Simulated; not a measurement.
# HfH12C4N2O: the cost of one run

Program: an electronic-structure code. Level of theory: DFT PBE, scalar-relativistic, plane waves, PAW. These are calculated values, not measurements.

### 1 The structure to begin with

The structure is triclinic, space group P1 (No. 1). The conventional cell has a = 17.000 Å, b = 17.000 Å, c = 17.000 Å, α = 90.00°, β = 90.00°, γ = 90.00°. Around Hf (site symmetry 1) lie 1 O at 1.95 Å and 2 N at 2.05 to 2.09 Å and 1 C at 2.29 Å. O (site symmetry 1) is surrounded by 1 H at 0.96 Å. H (site symmetry 1) has 1 O at 0.96 Å as nearest neighbours. N (site symmetry 1) is surrounded by 2 C at 1.45 Å and 1 Hf at 2.05 Å. Around C (site symmetry 1) lie 3 H at 1.09 Å. Around H (site symmetry 1) lie 1 C at 1.09 Å. Only part of the 20 independent sites is listed.

Coordinates:

```cif
data_structure
_symmetry_space_group_name_H-M 'P1'
_symmetry_Int_Tables_number 1
_cell_length_a 17.0000
_cell_length_b 17.0000
_cell_length_c 17.0000
_cell_angle_alpha 90.000
_cell_angle_beta 90.000
_cell_angle_gamma 90.000
_cell_volume 4913.00
loop_
_atom_site_label
_atom_site_type_symbol
_atom_site_symmetry_multiplicity
_atom_site_Wyckoff_symbol
_atom_site_fract_x
_atom_site_fract_y
_atom_site_fract_z
_atom_site_occupancy
Hf1 Hf 1 a 0.51029 0.55331 0.53460 1
O1 O 1 a 0.57652 0.61954 0.60083 1
H1 H 1 a 0.61794 0.62287 0.63921 1
N1 N 1 a 0.57992 0.48369 0.46498 1
C1 C 1 a 0.59331 0.40081 0.48000 1
H2 H 1 a 0.53719 0.37199 0.49114 1
H3 H 1 a 0.62136 0.37431 0.42887 1
H4 H 1 a 0.63133 0.39445 0.53115 1
C2 C 1 a 0.62069 0.51240 0.39580 1
H5 H 1 a 0.66418 0.46911 0.37739 1
H6 H 1 a 0.57835 0.52180 0.34866 1
H7 H 1 a 0.64990 0.56765 0.40986 1
N2 N 1 a 0.39265 0.52383 0.55401 1
C3 C 1 a 0.38382 0.59262 0.50873 1
H8 H 1 a 0.35735 0.58006 0.45221 1
H9 H 1 a 0.35735 0.63957 0.54261 1
C4 C 1 a 0.34147 0.45567 0.55905 1
H10 H 1 a 0.28306 0.47147 0.53803 1
H11 H 1 a 0.36538 0.40854 0.52285 1
H12 H 1 a 0.33793 0.43633 0.62002 1
```

### 2 Relaxing the atoms: HfH12C4N2O in a box, no spin

File input.yaml:

```yaml
crystal:
  lattice:
    - [17.0, 0.0, 0.0]
    - [0.0, 17.0, 0.0]
    - [0.0, 0.0, 17.0]
  atoms:
    - { symbol: Hf, position: [0.51029382, 0.55331014, 0.53460417] }
    - { symbol: O, position: [0.57651929, 0.61953561, 0.60082964] }
    - { symbol: H, position: [0.61794241, 0.62287455, 0.63920605] }
    - { symbol: "N", position: [0.57991547, 0.48368849, 0.46498252] }
    - { symbol: C, position: [0.59330576, 0.40081261, 0.47999511] }
    - { symbol: H, position: [0.53719341, 0.37199279, 0.49114346] }
    - { symbol: H, position: [0.62135641, 0.37430967, 0.4288657] }
    - { symbol: H, position: [0.63133394, 0.39445014, 0.53115017] }
    - { symbol: C, position: [0.62069424, 0.51239531, 0.39580088] }
    - { symbol: H, position: [0.66417835, 0.46911055, 0.37738829] }
    - { symbol: H, position: [0.57835206, 0.52179702, 0.34866058] }
    - { symbol: H, position: [0.64990429, 0.56764514, 0.40986129] }
    - { symbol: "N", position: [0.39264676, 0.52382931, 0.55400923] }
    - { symbol: C, position: [0.38382324, 0.59261784, 0.5087307] }
    - { symbol: H, position: [0.35735265, 0.58006055, 0.45220723] }
    - { symbol: H, position: [0.35735265, 0.63956949, 0.54261499] }
    - { symbol: C, position: [0.34147029, 0.45566837, 0.55905052] }
    - { symbol: H, position: [0.28305735, 0.47146608, 0.53803094] }
    - { symbol: H, position: [0.36537771, 0.40853573, 0.52285094] }
    - { symbol: H, position: [0.33792988, 0.43633061, 0.62001758] }
scf:
  occupations: { method: gaussian, width: 0.02 }
output:
  forces: true
  stress: false
  eigenvalues: true
  write_density: true
  write_potential: true
  elf: true
  volumetric_format: npy
hamiltonian:
  xc: pbe
kpoints:
  mp_grid: { grid: [1, 1, 1] }
relax:
  f_tol: 0.02
  max_steps: 250
```

The run is started by

```
$ dft run input.yaml --threads 16 --pin off --max-ram 24576MiB --backend cpu --events-out ev --progress --plain --runs-dir out
```

**Question.** How long does this run take on 16 threads of Arm Neoverse N1, shared host, and how much memory does it need?

About 2.1 min, with a peak of 3 GiB.
